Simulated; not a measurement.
**GeH4OS: a barrier at many levels of theory**

Aim: the barrier and energy of one elementary step (O2–H4 formed, Ge1–O2 loosened, S3–H4 broken) from LDA up to coupled cluster, on fixed structures, to see where each rung fails.

Program: an electronic-structure code, Gaussian basis. Level of theory: single points in def2-TZVPP on PBE0-D4/def2-TZVP structures. These are calculated values, not measurements.

Levels: SPW92, PBE-D4, BLYP-D4, r2SCAN-D4, B97M-V, PBE0-D4, B3LYP-D4, r2SCAN0-D4, BHLYP-D4, CAM-B3LYP-D4, wB97X-V, wB97M-V, B2PLYP, PBE-QIDH, RPA on PBE, Hartree-Fock, MP2, CCSD, CCSD(T). The reference is CCSD(T) at the basis limit, from triple and quadruple zeta. Zero-point energies come from PBE0-D4 vibrations.

Correlated methods freeze the cores. Filled d shells of the heavier atoms are correlated. B3LYP uses VWN-RPA correlation. B2PLYP carries no dispersion term here.

42 further runs of the same task are left out: 42 set aside as unsound or not needed.

## (1) Start, saddle and end, as given

Charge 0, multiplicity 1. The folders r, ts and p hold the start, the saddle and the end; their coordinates stand in the first inputs.

```csv
pair,r (Å),ts (Å),p (Å)
O2–H4,3.370,1.217,0.975
Ge1–O2,1.777,1.940,2.179
S3–H4,1.343,1.716,2.681
```

## (2) SPW92/def2-TZVPP

Input file r/in.yaml:

```yaml
crystal:
  periodic: [false, false, false]
  atoms:
    - {symbol: Ge, position_ang: [-0.190078, 0.312561, 0.461720]}
    - {symbol: O, position_ang: [1.397145, 0.730680, -0.218261]}
    - {symbol: S, position_ang: [-1.235695, -1.160354, -0.827060]}
    - {symbol: H, position_ang: [-0.334682, -2.132990, -0.610476]}
    - {symbol: H, position_ang: [-1.123474, 1.533419, 0.498039]}
    - {symbol: H, position_ang: [0.144986, -0.258159, 1.841588]}
    - {symbol: H, position_ang: [1.341797, 0.974743, -1.145549]}
basis:
  gaussian: {orbitals: def2-TZVPP}
hamiltonian: {xc: lda}
```

Input file ts/in.yaml:

```yaml
crystal:
  periodic: [false, false, false]
  atoms:
    - {symbol: Ge, position_ang: [-0.481417, 0.159336, 0.631172]}
    - {symbol: O, position_ang: [1.074839, -0.037028, -0.509755]}
    - {symbol: S, position_ang: [-1.223423, -1.503848, -0.470547]}
    - {symbol: H, position_ang: [0.318756, -0.899366, -0.917828]}
    - {symbol: H, position_ang: [-0.977921, 1.593695, 0.363748]}
    - {symbol: H, position_ang: [0.070274, 0.020224, 2.057513]}
    - {symbol: H, position_ang: [1.218893, 0.666886, -1.154303]}
basis:
  gaussian: {orbitals: def2-TZVPP}
hamiltonian: {xc: lda}
```

Input file p/in.yaml:

```yaml
crystal:
  periodic: [false, false, false]
  atoms:
    - {symbol: Ge, position_ang: [-0.673473, 0.068371, 0.667458]}
    - {symbol: O, position_ang: [1.134988, -0.008112, -0.545614]}
    - {symbol: S, position_ang: [-1.626807, -1.510634, -0.238888]}
    - {symbol: H, position_ang: [0.828513, -0.791391, -1.038499]}
    - {symbol: H, position_ang: [-0.954967, 1.551492, 0.331736]}
    - {symbol: H, position_ang: [0.078133, -0.020733, 2.008679]}
    - {symbol: H, position_ang: [1.213611, 0.710908, -1.184870]}
basis:
  gaussian: {orbitals: def2-TZVPP}
hamiltonian: {xc: lda}
```

Each run has its own folder and the same command.

The run is started by

```
$ dft run in.yaml --threads 2 --pin off --events-out ev --progress --plain --max-ram 4352MiB
```

After this run come: PBE-D4/def2-TZVPP; BLYP-D4/def2-TZVPP; r2SCAN-D4/def2-TZVPP; B97M-V/def2-TZVPP; PBE0-D4/def2-TZVPP; B3LYP-D4/def2-TZVPP; r2SCAN0-D4/def2-TZVPP; BHLYP-D4/def2-TZVPP; CAM-B3LYP-D4/def2-TZVPP; wB97X-V/def2-TZVPP; wB97M-V/def2-TZVPP; B2PLYP/def2-TZVPP; PBE-QIDH/def2-TZVPP; RPA on PBE/def2-TZVPP; CCSD(T)/def2-TZVPP; MP2/def2-QZVPP; Vibrations of the start structure; Vibrations of the end structure.

**Question.** What will these runs give? Wanted: barrier, CCSD(T)/CBS; reverse barrier, CCSD(T)/CBS; step energy, CCSD(T)/CBS; barrier with zero-point energy; step energy with zero-point energy; imaginary mode at the saddle; largest T1 diagnostic.

**Answer**, as computed:

```
                          quantity          value
              barrier, CCSD(T)/CBS   131.2 kJ/mol
      reverse barrier, CCSD(T)/CBS    36.0 kJ/mol
          step energy, CCSD(T)/CBS   +95.2 kJ/mol
    barrier with zero-point energy   125.8 kJ/mol
step energy with zero-point energy  +101.8 kJ/mol
      imaginary mode at the saddle     1205i cm⁻¹
             largest T1 diagnostic          0.014
```

In words: Among the functionals wB97M-V lands nearest to CCSD(T)/CBS (-0.2 kJ/mol) and SPW92 farthest (-41.9 kJ/mol). Mean unsigned error by rung: LDA 41.9, GGA 17.4, meta-GGA 6.5, hybrid 7.3, range-separated hybrid 3.7, double hybrid 0.8 kJ/mol. PBE-D4 gives a barrier 23.8 kJ/mol too low, outside chemical accuracy (1 kcal/mol, 4.2 kJ/mol). The barrier rises with the share of exact exchange, from BLYP-D4 through B3LYP-D4 to BHLYP-D4 (-11.1, -0.6, +16.8 kJ/mol). Hartree-Fock, with no correlation, is off by +51.4 kJ/mol. Zero-point motion lowers the barrier by 5.5 kJ/mol.

Run times: 98 of the runs behind this (inputs of 3 to 7 atoms) took 0.25 to 66 s of wall time each (median 2.3 s), on 2 threads of Intel Xeon Platinum 8488C. Among them: BLYP-D4/def2-TZVPP (5 runs, 3 to 7 atoms), 0.3 to 1.7 s each; BHLYP-D4/def2-TZVPP (5 runs, 3 to 7 atoms), 0.4 to 2.2 s each; CAM-B3LYP-D4/def2-TZVPP (5 runs, 3 to 7 atoms), 0.4 to 2.8 s each; B97M-V/def2-TZVPP (5 runs, 3 to 7 atoms), 0.7 to 5 s each; MP2/def2-QZVPP (4 runs, 4 to 7 atoms), 4.7 to 13 s each; PBE0-D4/def2-TZVP vibrational analysis (5 runs, 3 to 7 atoms), 1 to 66 s each. This isn't a like-for-like benchmark. The hosts were shared with other jobs. The program was a development build.
